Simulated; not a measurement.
# CH2FOSb: rigid scan of one bond length in Python

How does the energy of CH2FOSb change as one bond is stretched? A script is to give a rigid scan of one bond length; the system is CH2FOSb.

All numbers are computed with the Python package of the program. Level of theory: r2SCAN0/def2-SVP.

### 1 Starting point

Bond lengths: F1–Sb2 1.971 Å, Sb2–C3 2.128 Å, Sb2–O4 2.062 Å, C3–O4 1.304 Å, C3–H5 1.085 Å, C3–H6 1.139 Å. Angles: F1–Sb2–C3 92.9°, F1–Sb2–O4 94.8°, C3–Sb2–O4 36.2°, Sb2–C3–O4 69.1°, Sb2–C3–H5 117.3°, Sb2–C3–H6 116.7°, O4–C3–H5 116.3°, O4–C3–H6 109.5°, H5–C3–H6 118.0°, Sb2–O4–C3 74.7°.

The script holds or builds the structure itself.

### 2 Script

File run_scan.py:

```python
'''Stretching a bond of CH2FOSb, the rest held rigid.'''

import dft as az
import matplotlib.pyplot as plt
import numpy as np

GEOMETRY = '''
F    -1.16930   -1.78900    0.86800
Sb    0.34200   -1.46100   -0.35380
C     0.30100    0.63930   -0.01250
O    -0.39900    0.32640   -1.06710
H    -0.25710    0.99360    0.84840
H     1.22450    1.22670   -0.32920
'''

geometry = az.Crystal.molecule()
for line in GEOMETRY.strip().splitlines():
    symbol, *xyz = line.split()
    geometry = geometry.atom(symbol, [float(v) for v in xyz])

symbols = [site.symbol for site in geometry.cartesian_sites]
start = np.array([site.position_ang for site in geometry.cartesian_sites])
axis = (start[0] - start[1]) / np.linalg.norm(start[0] - start[1])
moving = [0]
lengths, energies = [1.68, 1.81, 1.97, 2.17, 2.46, 2.96, 3.55, 4.34], []
for length in lengths:
    xyz = start.copy()
    xyz[moving] += (length - np.linalg.norm(start[0] - start[1])) * axis
    point = az.Crystal.molecule()
    for symbol, xyz in zip(symbols, xyz):
        point = point.atom(symbol, xyz.tolist())
    base = (
        point.calculation()
        .basis(gaussian='def2-SVP')
        .functional('r2scan0')
        .spin('collinear')
    )
    r = base.run().report
    energies.append(r['free_energy_ev'])
    print(f'r = {length:6.3f} A  E = {energies[-1]:.5f} eV  <S^2> = {abs(r["mean_field"]["state"]["spin_squared"]):.3f}')

print('energy above the lowest point (eV):', [round(e - min(energies), 3) for e in energies])
plt.figure(figsize=(4.5, 3))
plt.plot(lengths, np.array(energies) - min(energies), 'o-')
plt.xlabel('bond length (A)')
plt.ylabel('E - E(min) (eV)')
plt.tight_layout()
plt.savefig('scan.png', dpi=100)
```

### 3 The calls as engine input

The package turns the script's settings into the engine's input (first run):

```yaml
crystal:
  periodic: [false, false, false]
  atoms:
    - { symbol: F, position_ang: [-0.9462424442877801, -1.740589440697672, 0.6876706665988286] }
    - { symbol: Sb, position_ang: [0.342, -1.461, -0.3538] }
    - { symbol: C, position_ang: [0.301, 0.6393, -0.0125] }
    - { symbol: O, position_ang: [-0.399, 0.3264, -1.0671] }
    - { symbol: H, position_ang: [-0.2571, 0.9936, 0.8484] }
    - { symbol: H, position_ang: [1.2245, 1.2267, -0.3292] }
basis:
  gaussian:
    orbitals: def2-SVP
hamiltonian:
  xc: r2scan0
magnetization:
  spin_polarized: true
```

### 4 Launch

Command:

```sh
$ python run_scan.py
```

Log:

```text
r =  1.680 A  E = -12362.29768 eV  <S^2> = 0.000
r =  1.810 A  E = -12363.30715 eV  <S^2> = 0.000
r =  1.970 A  E = -12363.52343 eV  <S^2> = 0.000
r =  2.170 A  E = -12363.06252 eV  <S^2> = 0.000
r =  2.460 A  E = -12361.97432 eV  <S^2> = 0.000
r =  2.960 A  E = -12360.49560 eV  <S^2> = 0.457
r =  3.550 A  E = -12359.80706 eV  <S^2> = 0.772
r =  4.340 A  E = -12359.50905 eV  <S^2> = 0.929
energy above the lowest point (eV): [1.226, 0.216, 0.0, 0.461, 1.549, 3.028, 3.716, 4.014]
```

Run time: 73 s. Hardware: 1 thread of Intel Xeon 6975P-C (Granite Rapids), shared host; peak memory 0.38 GiB.

### 5 What changed from run to run

The engine's inputs for some of the other runs:

Run 3, against run 1:

```diff
@@ -4 +4 @@
-    - { symbol: F, position_ang: [-0.9462424442877801, -1.740589440697672, 0.6876706665988286] }
+    - { symbol: F, position_ang: [-1.1686176281231708, -1.7888519036752464, 0.8674483411902931] }
```

Run 6, against run 1:

```diff
@@ -4 +4 @@
-    - { symbol: F, position_ang: [-0.9462424442877801, -1.740589440697672, 0.6876706665988286] }
+    - { symbol: F, position_ang: [-1.9277604970784696, -1.9536099669435174, 1.4811721268646028] }
```

Run 8, against run 1:

```diff
@@ -4 +4 @@
-    - { symbol: F, position_ang: [-0.9462424442877801, -1.740589440697672, 0.6876706665988286] }
+    - { symbol: F, position_ang: [-2.9859596477434316, -2.1832727218023193, 2.3366658887136404] }
```

Lines on the test bed's own set-up are left out of the output.

### 6 The engine's runs

One row for each of the 8 runs:

| run | distance (Å) | energy from run 3 (eV) | <S²> | SCF cycles | CPU time (s) |
| --- | --- | --- | --- | --- | --- |
| 1 | 1.68 | 1.2257 | 0.00 | 27 | 4.5 |
| 2 | 1.81 | 0.2163 | 0.00 | 23 | 4.1 |
| 3 | 1.97 | 0.0000 | 0.00 | 23 | 4.2 |
| 4 | 2.17 | 0.4609 | 0.00 | 23 | 4 |
| 5 | 2.46 | 1.5491 | 0.00 | 30 | 4.8 |
| 6 | 2.96 | 3.0278 | 0.46 | 60 | 11 |
| 7 | 3.55 | 3.7164 | 0.77 | 79 | 16 |
| 8 | 4.34 | 4.0144 | 0.93 | 72 | 23 |

### 7 Summary of results

| quantity | value |
| --- | --- |
| runs compared | 8 |
| range of energy | 4.014 eV |
| lowest point, distance (Å) | 1.97 |

**Reading.** The curve has its lowest point inside the range, at 1.97. The ends stand 1.23 and 4.01 eV above it. The distance scanned is the script's pair 1, 0. <S²> moves from 0.00 to 0.93: along the scan the mean field breaks spin symmetry. The dearest, run 8 (distance 4.34), took some 5.7 times as long as run 4 (distance 2.17). Caveats:
- The rest of the molecule is held rigid at a force-field or estimated start geometry, and the basis set is modest; single-reference methods fail as a bond breaks.
- def2 sets replace the cores of elements past krypton by effective core potentials.
